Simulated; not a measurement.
# Ca7Y: one candidate of a structure search, part 2 of 4

Aim: relax a trial structure of Ca7Y and see where it ends, then test the end with a random kick.

DFT PBE, scalar-relativistic, plane waves, PAW.

**4. Kick test: the unmoved cell on a coarse mesh**

Contents of input.yaml:

```yaml
crystal:
  lattice:
    - [6.9230318292, 0.0, 0.0]
    - [0.0, 6.9230318292, 0.0]
    - [0.0, 0.0, 6.9230318292]
  atoms:
    - { symbol: Ca, position: [0.5, 0.5, 0.0] }
    - { symbol: Ca, position: [0.0, 0.5, 0.5] }
    - { symbol: Ca, position: [0.5, 1.0, 0.5] }
    - { symbol: Ca, position: [0.5, 0.5, 0.5] }
    - { symbol: Ca, position: [0.5, 0.0, 0.0] }
    - { symbol: Ca, position: [0.0, 0.5, 1.0] }
    - { symbol: Ca, position: [0.0, 0.0, 0.5] }
    - { symbol: "Y", position: [0.0, 1.0, 1.0] }
basis:
  ecutwfc: 420
kpoints:
  mp_grid: { grid: [4, 4, 4] }
hamiltonian:
  xc: pbe
scf:
  occupations: { method: gaussian, width: 0.2 }
  lower_state_search: "off"
output:
  forces: true
  stress: true
  eigenvalues: true
```

On the command line:

```console
$ dft run input.yaml --threads 1 --pin off --max-ram 2560MiB --backend cpu --events-out ev --progress --plain --runs-dir out
```

The log of the run (excerpt; [...] marks lines left out):

```text
[...]
SCF converged after 8 iterations
Free energy (F): -16563.029636 eV
[...]
E sigma→0 (E₀):  -16562.966709 eV
Entropy (-TS):   -0.125854 eV (-15.732 meV/atom)
Fermi energy:    5.230663 eV
[...]
--- Forces (eV/Å), atoms counted from 1 ---
  atom   1  Ca     0.00000000     0.00000000     0.00000000
  atom   2  Ca     0.00000000    -0.00000000    -0.00000000
  atom   3  Ca     0.00000000    -0.00000000    -0.00000000
[...]
  atom   5  Ca     0.00000000    -0.00000000     0.00000000
  atom   6  Ca     0.00000000     0.00000000     0.00000000
  atom   7  Ca     0.00000000     0.00000000    -0.00000000
  atom   8  Y      0.00000000    -0.00000000     0.00000000
[...]
--- Stress (GPa, compression-positive) ---
        0.083151      -0.000000      -0.000000
        0.000000       0.083151       0.000000
        0.000000       0.000000       0.083151
  P = ⅓ Tr σ = 0.0832 GPa (0.832 kbar)
--- Band table (eV; the first three rows and the last of 10) ---
[...]
```

It took 7.4 s on 1 thread of Arm Neoverse V2, shared host; peak memory 0.51 GiB.

The cell holds 8 atoms.

**5. Kicked and relaxed without symmetry**

Atoms are moved at random (σ = 0.15 Å a coordinate) and the cell is strained at random (σ = 1.5 % a component).

Contents of input.yaml:

```yaml
crystal:
  lattice:
    - [6.9839080268, 0.0614725644, 0.1274583959]
    - [0.0614725644, 6.9644514557, -0.0297986324]
    - [0.1274583959, -0.0297986324, 6.9164565576]
  atoms:
    - { symbol: Ca, position: [0.4920253176, 0.4616067562, -0.0089436888] }
    - { symbol: Ca, position: [0.0043841205, 0.4733075612, 0.4836311529] }
    - { symbol: Ca, position: [0.5104554312, 1.0348107061, 0.5208034159] }
    - { symbol: Ca, position: [0.4912953485, 0.4683046216, 0.4752710343] }
    - { symbol: Ca, position: [0.4875014134, 0.0017937556, 0.0103562668] }
    - { symbol: Ca, position: [-0.0096335309, 0.5059334871, 1.0044404016] }
    - { symbol: Ca, position: [0.0158500801, 0.0430724675, 0.5076152424] }
    - { symbol: "Y", position: [0.0081218195, 1.0111706447, 1.0068261749] }
basis:
  ecutwfc: 420
kpoints:
  mp_grid: { grid: [4, 4, 4] }
hamiltonian:
  xc: pbe
scf:
  occupations: { method: gaussian, width: 0.2 }
  lower_state_search: "off"
output:
  forces: true
  stress: true
  eigenvalues: true
relax:
  adjacent_minimum: "off"
  f_tol: 0.025
  max_steps: 60
  cell: { stress_tol: 0.25 }
```

On the command line:

```console
$ dft run input.yaml --threads 1 --pin off --max-ram 2560MiB --backend cpu --events-out ev --progress --plain --runs-dir out
```

The log of the run:

```text
Warning: RAYON_NUM_THREADS=1 ignored (pool sized by the plan → 1); use --threads N
[... 9 set-up lines as earlier in the session ...]
Crystal: 8 atoms, lattice volume = 336.264 Å³
Basis set: ecut = 420 eV, 6589 PW (Γ), exchange–correlation on 96×96×96 points (8 copies of the dense FFT grid, shifted against one another)
Bands: 49, of which v1, the nominal top of the filled ones, is band 41 counted from 1 (40 counted from 0)
Symmetry: 1 space group operations
Space group: P1 (ITA 1), of the structure as read, at distance tolerance 7.0e-5 Å
k-points: 36 of 64 (time reversal used)
[... 8 set-up lines as earlier in the session ...]
SCF iter   1: F=—  HF=-16562.367745 eV  |F-HF|=—  |Δ(HF+E_count)|=         —  Δρ=2.70e-3  dr2=1.75e-1  ethr=1.77e-3  ⟨swp⟩=11.4  Hψ=8332  notcnv=0
preconditioner: auto → Kerker (q_TF=auto, 2.152 Å⁻¹)  [metal: Δε(μ)=0.002 eV  Ē_g=1.902 eV  σ=0.200 eV  W_gap=0.00  n_scr=56 (ndim 8)  ℏωp=8.3 eV  f_vac=0.000  D(μ)=7.67/eV (n_scr^D=48)]
SCF iter   2: F=—  HF=-16562.360958 eV  |F-HF|=—  |Δ(HF+E_count)|=   6.79e-3  Δρ=1.50e-3  dr2=4.04e-2  ethr=2.15e-4  ⟨swp⟩=1.5  Hψ=2088  notcnv=0
SCF iter   3: F=—  HF=-16562.356612 eV  |F-HF|=—  |Δ(HF+E_count)|=   4.35e-3  Δρ=7.63e-4  dr2=1.24e-2  ethr=4.99e-5  ⟨swp⟩=2.0  Hψ=1941  notcnv=0
SCF iter   4: F=—  HF=-16562.354880 eV  |F-HF|=—  |Δ(HF+E_count)|=   1.73e-3  Δρ=1.74e-4  dr2=2.35e-4  ethr=1.53e-5  ⟨swp⟩=2.0  Hψ=2090  notcnv=0
SCF iter   5: F=—  HF=-16562.354915 eV  |F-HF|=—  |Δ(HF+E_count)|=   3.51e-5  Δρ=6.98e-5  dr2=5.73e-5  ethr=2.90e-7  ⟨swp⟩=2.9  Hψ=2334  notcnv=0
SCF iter   6: F=—  HF=-16562.355329 eV  |F-HF|=—  |Δ(HF+E_count)|=   4.14e-4  Δρ=1.84e-5  dr2=3.17e-6  ethr=7.07e-8  ⟨swp⟩=2.0  Hψ=1939  notcnv=0
SCF iter   7: F=—  HF=-16562.355329 eV  |F-HF|=—  |Δ(HF+E_count)|=   1.52e-7  Δρ=4.61e-6  dr2=1.48e-7  ethr=3.91e-9  ⟨swp⟩=2.1  Hψ=2903  notcnv=0
SCF iter   8: F=-16562.355329 eV  HF=-16562.355329 eV  |F-HF|=2.89e-9  |Δ(HF+E_count)|=   2.12e-8  Δρ=1.31e-6  dr2=1.21e-8  ethr=1.23e-10  ⟨swp⟩=12.4  Hψ=7660  notcnv=0
SCF 1 converged in 8 iterations: F = -16562.355329 eV  dr2 = 1.21e-8
relax step   1: F+E_penalty+E_count = -16562.35532908 eV  Δ(F+E_penalty+E_count) = +0.000e0 eV  max|allowed force component| = 1.293e0 eV/Å  Δτ_max = 0.0000 Å  P = +0.378 GPa  Ω = 336.264 Å³  (8 SCF iters, dr2 threshold 1.00e-7 eV, accepted)
Crystal: 8 atoms, lattice volume = 329.846 Å³
Basis set: ecut = 420 eV, 6479 PW (Γ), exchange–correlation on 96×96×96 points (8 copies of the dense FFT grid, shifted against one another)
[... 2 set-up lines as earlier in the session ...]
iter 1 solved again at ethr=5.89e-4 eV; its pass at ethr=3.10e-3 eV (dr2=4.77e-1 eV) is discarded
SCF iter   1: F=—  HF=-16563.227259 eV  |F-HF|=—  |Δ(HF+E_count)|=         —  Δρ=5.25e-3  dr2=4.73e-1  ethr=5.89e-4  ⟨swp⟩=1.3  Hψ=10369  notcnv=0
preconditioner: auto → Kerker (q_TF=auto, 2.159 Å⁻¹)  [metal: Δε(μ)=0.038 eV  Ē_g=1.937 eV  σ=0.200 eV  W_gap=0.11  n_scr=56 (ndim 8)  ℏωp=8.4 eV  f_vac=0.000  D(μ)=6.42/eV (n_scr^D=32)]
SCF iter   2: F=—  HF=-16563.172464 eV  |F-HF|=—  |Δ(HF+E_count)|=   5.48e-2  Δρ=3.30e-3  dr2=2.11e-1  ethr=5.84e-4  ⟨swp⟩=1.1  Hψ=1768  notcnv=0
SCF iter   3: F=—  HF=-16563.128609 eV  |F-HF|=—  |Δ(HF+E_count)|=   4.39e-2  Δρ=5.95e-4  dr2=4.25e-3  ethr=2.61e-4  ⟨swp⟩=2.0  Hψ=2086  notcnv=0
SCF iter   4: F=—  HF=-16563.127870 eV  |F-HF|=—  |Δ(HF+E_count)|=   7.40e-4  Δρ=2.60e-4  dr2=5.38e-4  ethr=5.24e-6  ⟨swp⟩=2.4  Hψ=2204  notcnv=0
SCF iter   5: F=—  HF=-16563.128158 eV  |F-HF|=—  |Δ(HF+E_count)|=   2.89e-4  Δρ=1.11e-4  dr2=1.57e-4  ethr=6.64e-7  ⟨swp⟩=2.0  Hψ=2116  notcnv=0
SCF iter   6: F=—  HF=-16563.128137 eV  |F-HF|=—  |Δ(HF+E_count)|=   2.11e-5  Δρ=3.18e-5  dr2=6.36e-6  ethr=1.94e-7  ⟨swp⟩=2.0  Hψ=2019  notcnv=0
SCF iter   7: F=-16563.128136 eV  HF=-16563.128136 eV  |F-HF|=1.19e-7  |Δ(HF+E_count)|=   5.90e-7  Δρ=9.72e-6  dr2=5.13e-7  ethr=9.88e-10  ⟨swp⟩=13.1  Hψ=8070  notcnv=0
SCF 2 converged in 7 iterations: F = -16563.128136 eV  dr2 = 5.13e-7
relax step   2: F+E_penalty+E_count = -16563.12813623 eV  Δ(F+E_penalty+E_count) = -7.728e-1 eV  max|allowed force component| = 3.322e-1 eV/Å  Δτ_max = 0.1929 Å  P = +0.176 GPa  Ω = 329.846 Å³  energy of the carried Pulay correction = +2.208e-4 eV  (7 SCF iters, dr2 threshold 8.00e-7 eV, accepted)
Crystal: 8 atoms, lattice volume = 327.368 Å³
Basis set: ecut = 420 eV, 6403 PW (Γ), exchange–correlation on 96×96×96 points (8 copies of the dense FFT grid, shifted against one another)
iter 1 solved again at ethr=7.24e-5 eV; its pass at ethr=3.10e-3 eV (dr2=5.87e-2 eV) is discarded
SCF iter   1: F=—  HF=-16563.432802 eV  |F-HF|=—  |Δ(HF+E_count)|=         —  Δρ=3.15e-3  dr2=6.06e-2  ethr=7.24e-5  ⟨swp⟩=3.0  Hψ=10632  notcnv=0
preconditioner: auto → Kerker (q_TF=auto, 2.162 Å⁻¹)  [metal: Δε(μ)=0.003 eV  Ē_g=1.934 eV  σ=0.200 eV  W_gap=0.01  n_scr=56 (ndim 8)  ℏωp=8.5 eV  f_vac=0.000  D(μ)=6.28/eV (n_scr^D=32)]
SCF iter   2: F=—  HF=-16563.428997 eV  |F-HF|=—  |Δ(HF+E_count)|=   3.81e-3  Δρ=1.86e-3  dr2=2.45e-2  ethr=7.24e-5  ⟨swp⟩=1.1  Hψ=1768  notcnv=0
SCF iter   3: F=—  HF=-16563.426608 eV  |F-HF|=—  |Δ(HF+E_count)|=   2.39e-3  Δρ=2.85e-4  dr2=9.62e-4  ethr=3.03e-5  ⟨swp⟩=2.0  Hψ=2072  notcnv=0
SCF iter   4: F=—  HF=-16563.426512 eV  |F-HF|=—  |Δ(HF+E_count)|=   9.60e-5  Δρ=1.36e-4  dr2=1.09e-4  ethr=1.19e-6  ⟨swp⟩=2.1  Hψ=2158  notcnv=0
SCF iter   5: F=—  HF=-16563.426911 eV  |F-HF|=—  |Δ(HF+E_count)|=   4.00e-4  Δρ=4.57e-5  dr2=1.99e-5  ethr=1.34e-7  ⟨swp⟩=2.0  Hψ=3001  notcnv=0
SCF iter   6: F=-16563.426909 eV  HF=-16563.426909 eV  |F-HF|=1.22e-7  |Δ(HF+E_count)|=   2.36e-6  Δρ=1.26e-5  dr2=7.44e-7  ethr=9.88e-10  ⟨swp⟩=9.2  Hψ=9625  notcnv=0
SCF 3 converged in 6 iterations: F = -16563.426909 eV  dr2 = 7.44e-7
relax step   3: F+E_penalty+E_count = -16563.42690877 eV  Δ(F+E_penalty+E_count) = -2.988e-1 eV  max|allowed force component| = 3.137e-1 eV/Å  Δτ_max = 0.1969 Å  P = +0.223 GPa  Ω = 327.368 Å³  energy of the carried Pulay correction = +3.072e-4 eV  (6 SCF iters, dr2 threshold 8.00e-7 eV, accepted)
[... from here on, the SCF cycles and remarks between the steps are left out ...]
relax step   4: F+E_penalty+E_count = -16563.86321432 eV  Δ(F+E_penalty+E_count) = -4.363e-1 eV  max|allowed force component| = 3.868e-1 eV/Å  Δτ_max = 0.1950 Å  P = +0.271 GPa  Ω = 325.390 Å³  energy of the carried Pulay correction = +3.766e-4 eV  (6 SCF iters, dr2 threshold 8.00e-7 eV, accepted)
relax step   5: F+E_penalty+E_count = -16564.34671580 eV  Δ(F+E_penalty+E_count) = -4.835e-1 eV  max|allowed force component| = 4.279e-1 eV/Å  Δτ_max = 0.1970 Å  P = +0.222 GPa  Ω = 326.238 Å³  energy of the carried Pulay correction = +3.468e-4 eV  (6 SCF iters, dr2 threshold 8.00e-7 eV, accepted)
relax step   6: F+E_penalty+E_count = -16564.70391481 eV  Δ(F+E_penalty+E_count) = -3.572e-1 eV  max|allowed force component| = 3.780e-1 eV/Å  Δτ_max = 0.1958 Å  P = +0.177 GPa  Ω = 327.295 Å³  energy of the carried Pulay correction = +3.097e-4 eV  (7 SCF iters, dr2 threshold 8.00e-7 eV, accepted)
relax step   7: F+E_penalty+E_count = -16564.99665620 eV  Δ(F+E_penalty+E_count) = -2.927e-1 eV  max|allowed force component| = 3.354e-1 eV/Å  Δτ_max = 0.1960 Å  P = +0.111 GPa  Ω = 328.287 Å³  energy of the carried Pulay correction = +2.751e-4 eV  (6 SCF iters, dr2 threshold 8.00e-7 eV, accepted)
relax step   8: F+E_penalty+E_count = -16565.26981133 eV  Δ(F+E_penalty+E_count) = -2.732e-1 eV  max|allowed force component| = 2.613e-1 eV/Å  Δτ_max = 0.2000 Å  P = +0.140 GPa  Ω = 327.004 Å³  energy of the carried Pulay correction = +3.199e-4 eV  (6 SCF iters, dr2 threshold 8.00e-7 eV, accepted)
relax step   9: F+E_penalty+E_count = -16565.51787823 eV  Δ(F+E_penalty+E_count) = -2.481e-1 eV  max|allowed force component| = 2.085e-1 eV/Å  Δτ_max = 0.1945 Å  P = +0.109 GPa  Ω = 326.917 Å³  energy of the carried Pulay correction = +3.230e-4 eV  (6 SCF iters, dr2 threshold 8.00e-7 eV, accepted)
relax step  10: F+E_penalty+E_count = -16565.73076265 eV  Δ(F+E_penalty+E_count) = -2.129e-1 eV  max|allowed force component| = 1.409e-1 eV/Å  Δτ_max = 0.1969 Å  P = +0.087 GPa  Ω = 327.089 Å³  energy of the carried Pulay correction = +3.169e-4 eV  (6 SCF iters, dr2 threshold 8.00e-7 eV, accepted)
relax step  11: F+E_penalty+E_count = -16565.86820241 eV  Δ(F+E_penalty+E_count) = -1.374e-1 eV  max|allowed force component| = 1.017e-1 eV/Å  Δτ_max = 0.2000 Å  P = +0.068 GPa  Ω = 327.029 Å³  energy of the carried Pulay correction = +3.191e-4 eV  (6 SCF iters, dr2 threshold 8.00e-7 eV, accepted)
Crystal: 8 atoms, lattice volume = 327.688 Å³
Basis set: ecut = 420 eV, 6441 PW (Γ), exchange–correlation on 96×96×96 points (8 copies of the dense FFT grid, shifted against one another)
iter 1 solved again at ethr=5.53e-5 eV; its pass at ethr=3.10e-3 eV (dr2=4.48e-2 eV) is discarded
SCF iter   1: F=—  HF=-16565.954048 eV  |F-HF|=—  |Δ(HF+E_count)|=         —  Δρ=2.89e-3  dr2=4.83e-2  ethr=5.53e-5  ⟨swp⟩=2.8  Hψ=10109  notcnv=0
preconditioner: auto → Kerker (q_TF=auto, 2.161 Å⁻¹)  [metal: Δε(μ)=0.028 eV  Ē_g=1.938 eV  σ=0.200 eV  W_gap=0.08  n_scr=56 (ndim 8)  ℏωp=8.5 eV  f_vac=0.000  D(μ)=10.18/eV (n_scr^D=80)]
SCF iter   2: F=—  HF=-16565.952750 eV  |F-HF|=—  |Δ(HF+E_count)|=   1.30e-3  Δρ=1.75e-3  dr2=1.70e-2  ethr=5.53e-5  ⟨swp⟩=1.0  Hψ=1765  notcnv=0
SCF iter   3: F=—  HF=-16565.952916 eV  |F-HF|=—  |Δ(HF+E_count)|=   1.66e-4  Δρ=3.47e-4  dr2=9.09e-4  ethr=2.10e-5  ⟨swp⟩=2.0  Hψ=2084  notcnv=0
SCF iter   4: F=—  HF=-16565.952930 eV  |F-HF|=—  |Δ(HF+E_count)|=   1.39e-5  Δρ=1.29e-4  dr2=1.11e-4  ethr=1.12e-6  ⟨swp⟩=2.0  Hψ=2091  notcnv=0
SCF iter   5: F=—  HF=-16565.953256 eV  |F-HF|=—  |Δ(HF+E_count)|=   3.26e-4  Δρ=3.03e-5  dr2=6.40e-6  ethr=1.37e-7  ⟨swp⟩=2.0  Hψ=2249  notcnv=0
SCF iter   6: F=-16565.953255 eV  HF=-16565.953255 eV  |F-HF|=7.86e-8  |Δ(HF+E_count)|=   9.97e-7  Δρ=8.44e-6  dr2=3.21e-7  ethr=8.56e-10  ⟨swp⟩=9.4  Hψ=8320  notcnv=0
SCF 12 converged in 6 iterations: F = -16565.953255 eV  dr2 = 3.21e-7
relax step  12: F+E_penalty+E_count = -16565.95325538 eV  Δ(F+E_penalty+E_count) = -8.505e-2 eV  max|allowed force component| = 2.081e-2 eV/Å  Δτ_max = 0.2000 Å  P = -0.030 GPa  Ω = 327.688 Å³  energy of the carried Pulay correction = +2.960e-4 eV  (6 SCF iters, dr2 threshold 6.93e-7 eV, accepted)
Step cancelled. What follows is not a result of the run: it is the report of the last solve that finished, which converged after 6 SCF iterations.
Free energy (F): -16565.953255 eV
Harris-Foulkes:  -16565.953255 eV  (|F-HF|=7.86e-8)
Internal energy: -16565.748502 eV  (E = F + TS)
E sigma→0 (E₀):  -16565.850879 eV
Entropy (-TS):   -0.204753 eV (-25.594 meV/atom)
Fermi energy:    5.442707 eV
--- Per-component energies (eV) ---
  E_band       = -1361.061198
  E_kinetic    = 2232.958213
  E_local      = -6606.445333  (includes V_loc(G=0)·N_el)
  E_nonlocal   = 496.060213
  E_hartree    = 2202.200901
  E_xc         = -1123.615020
  E_vxc        = -1383.436433  (∫ρ·V_xc dr)
  E_paw        = -8833.110103  (= ΣΔE_a)
  E_vpaw       = -504.597271  (= ΣTr[D̂ρ^β])
  E_aug_tail   = -0.000040  (compensation charges beyond the density's cutoff)
  E_ewald      = -4933.797333
  E_smearing   = -0.204753  (= −TS)
  E_closure    = 0.000000  (closes the sum)
  Σ components = -16565.953255   (vs F -16565.953255, Δ=0.00e0)
--- Forces (eV/Å), atoms counted from 1 ---
  atom   1  Ca    -0.00089248     0.01094279    -0.01922747
  atom   2  Ca    -0.00406486    -0.01159473     0.00429459
  atom   3  Ca    -0.00112426    -0.00318817     0.01543131
  atom   4  Ca    -0.01578151    -0.00504581    -0.01780288
  atom   5  Ca     0.00196091     0.01154336     0.00593468
  atom   6  Ca    -0.00331739    -0.01789596     0.00511122
  atom   7  Ca     0.01207613    -0.00554693    -0.00699641
  atom   8  Y      0.01113759     0.02081462     0.01323592
  max |Σ_I F_I| component: 2.92e-5 eV/Å
--- Stress (GPa, compression-positive) ---
       -0.097439      -0.034625      -0.168652
       -0.034625       0.020803       0.031337
       -0.168652       0.031337      -0.029520
  P = ⅓ Tr σ = -0.0354 GPa (-0.354 kbar)
--- Band table (eV; the first three rows and the last of 36) ---
  k-point 0: bands = ["-38.1563", "-36.5550", "-36.5485", "-36.5306", "-36.5257", "-36.5061", "-36.5046", "-36.3063", "-18.1548", "-18.1024", "-18.0910", "-17.7159", "-17.7010", "-17.5845", "-17.5605", "-17.5565", "-17.5504", "-17.5037", "-17.4983", "-17.4928", "-17.4918", "-17.4885", "-17.4800", "-17.4743", "-17.4735", "-17.4684", "-17.4654", "-17.4620", "-17.4541", "-17.3017", "-17.2909", "-17.2878", "1.2944", "4.0264", "4.0923", "4.2190", "4.5253", "4.6361", "4.7214", "5.3854", "5.4647", "5.4969", "5.7890", "5.7910", "5.8200", "5.8878", "5.8958", "6.0449", "6.1638"]
  k-point 1: bands = ["-38.1563", "-36.5521", "-36.5480", "-36.5339", "-36.5257", "-36.5059", "-36.5048", "-36.3063", "-18.1554", "-18.1019", "-18.0905", "-17.7069", "-17.6773", "-17.5798", "-17.5567", "-17.5543", "-17.5436", "-17.5148", "-17.5071", "-17.5037", "-17.4983", "-17.4899", "-17.4843", "-17.4760", "-17.4721", "-17.4707", "-17.4677", "-17.4633", "-17.4558", "-17.3013", "-17.2923", "-17.2884", "1.5270", "3.1788", "4.1979", "4.3177", "4.5902", "4.6990", "5.2119", "5.3227", "5.3743", "5.4101", "5.5160", "5.6988", "5.8907", "5.9709", "6.0782", "6.1814", "6.2652"]
  k-point 2: bands = ["-38.1563", "-36.5494", "-36.5449", "-36.5396", "-36.5257", "-36.5057", "-36.5051", "-36.3063", "-18.1559", "-18.1015", "-18.0901", "-17.7076", "-17.6009", "-17.5884", "-17.5705", "-17.5610", "-17.5527", "-17.5228", "-17.5126", "-17.5091", "-17.5019", "-17.4981", "-17.4937", "-17.4841", "-17.4699", "-17.4687", "-17.4668", "-17.4593", "-17.4545", "-17.3008", "-17.2942", "-17.2888", "2.1434", "2.2420", "4.3950", "4.4485", "4.6827", "4.7541", "5.0065", "5.1558", "5.2485", "5.3440", "5.6031", "5.8756", "6.0144", "6.0489", "6.0832", "6.1831", "6.2451"]
  k-point 35: bands = ["-38.1562", "-36.5448", "-36.5407", "-36.5395", "-36.5337", "-36.5064", "-36.5055", "-36.3065", "-18.1294", "-18.1001", "-18.0888", "-17.6078", "-17.6031", "-17.6007", "-17.5917", "-17.5284", "-17.5270", "-17.5246", "-17.5225", "-17.5187", "-17.5160", "-17.5045", "-17.5039", "-17.4925", "-17.4899", "-17.4872", "-17.4791", "-17.4665", "-17.4631", "-17.3290", "-17.2951", "-17.2924", "3.4584", "3.6434", "3.6883", "3.7011", "3.7455", "3.8033", "3.8424", "3.9775", "5.9477", "6.0432", "6.0677", "6.0956", "6.3070", "6.3842", "6.3929", "6.5589", "6.6121"]
End of that report.
Error: SIGTERM received: cancelled by the caller after 12 completed ionic steps
```

Run time: 9.1 min. Hardware: 1 thread of Arm Neoverse V2, shared host.

It was stopped at the time limit.

**6. The kicked end on a coarse mesh**

The end of the kicked run is made exact in the group found at a tolerance of 0.05 Å and reduced to its primitive cell.

Contents of input.yaml:

```yaml
crystal:
  lattice:
    - [4.6890928391, -5.0603455194, 0.0]
    - [4.6890928391, 5.0603455194, 0.0]
    - [-0.08182505, 0.0, 6.9049773324]
  atoms:
    - { symbol: Ca, position: [0.4482070243, 0.8188603684, 0.239441459] }
    - { symbol: Ca, position: [0.934941013, 0.5605103218, 0.2513045494] }
    - { symbol: Ca, position: [0.1811396316, 0.5517929757, 0.760558541] }
    - { symbol: Ca, position: [0.4214382897, 0.3134436689, 0.2449875149] }
    - { symbol: Ca, position: [0.4394896782, 0.065058987, 0.7486954506] }
    - { symbol: Ca, position: [0.9378678731, 0.0621321269, 0.5] }
    - { symbol: Ca, position: [0.6865563311, 0.5785617103, 0.7550124851] }
    - { symbol: "Y", position: [0.941512144, 0.058487856, 0.0] }
basis:
  ecutwfc: 420
kpoints:
  mp_grid: { grid: [4, 4, 4] }
hamiltonian:
  xc: pbe
scf:
  occupations: { method: gaussian, width: 0.1 }
  lower_state_search: "off"
output:
  forces: true
  stress: true
  eigenvalues: true
```

On the command line:

```console
$ dft run input.yaml --threads 1 --pin off --max-ram 2560MiB --backend cpu --events-out ev --progress --plain --runs-dir out
```

The log of the run (excerpt; [...] marks lines left out):

```text
[...]
SCF converged after 7 iterations
Free energy (F): -16565.876270 eV
[...]
E sigma→0 (E₀):  -16565.850559 eV
Entropy (-TS):   -0.051422 eV (-6.428 meV/atom)
Fermi energy:    5.464119 eV
[...]
--- Forces (eV/Å), atoms counted from 1 ---
  atom   1  Ca    -0.01562962    -0.00578303     0.00107480
  atom   2  Ca    -0.00015807     0.01026955    -0.02298472
  atom   3  Ca     0.01562962    -0.00578303    -0.00107480
[...]
  atom   5  Ca     0.00015807     0.01026955     0.02298472
  atom   6  Ca     0.00000000     0.00482433     0.00000000
  atom   7  Ca    -0.00649822    -0.01745234     0.01935423
  atom   8  Y      0.00000000     0.02110456     0.00000000
[...]
--- Stress (GPa, compression-positive) ---
        0.098943       0.000000       0.043163
        0.000000      -0.300792       0.000000
        0.043163       0.000000      -0.009118
  P = ⅓ Tr σ = -0.0703 GPa (-0.703 kbar)
--- Band table (eV; the first three rows and the last of 24) ---
[...]
```

Run time: 22 s. Hardware: 1 thread of Arm Neoverse V2, shared host; peak memory 0.57 GiB.

The probe gives pressure -0.1 GPa, largest force 0.03 eV/Å, gap on this mesh none (metal). A cheap, loose relaxation comes first.

[end of part 2 of 4]
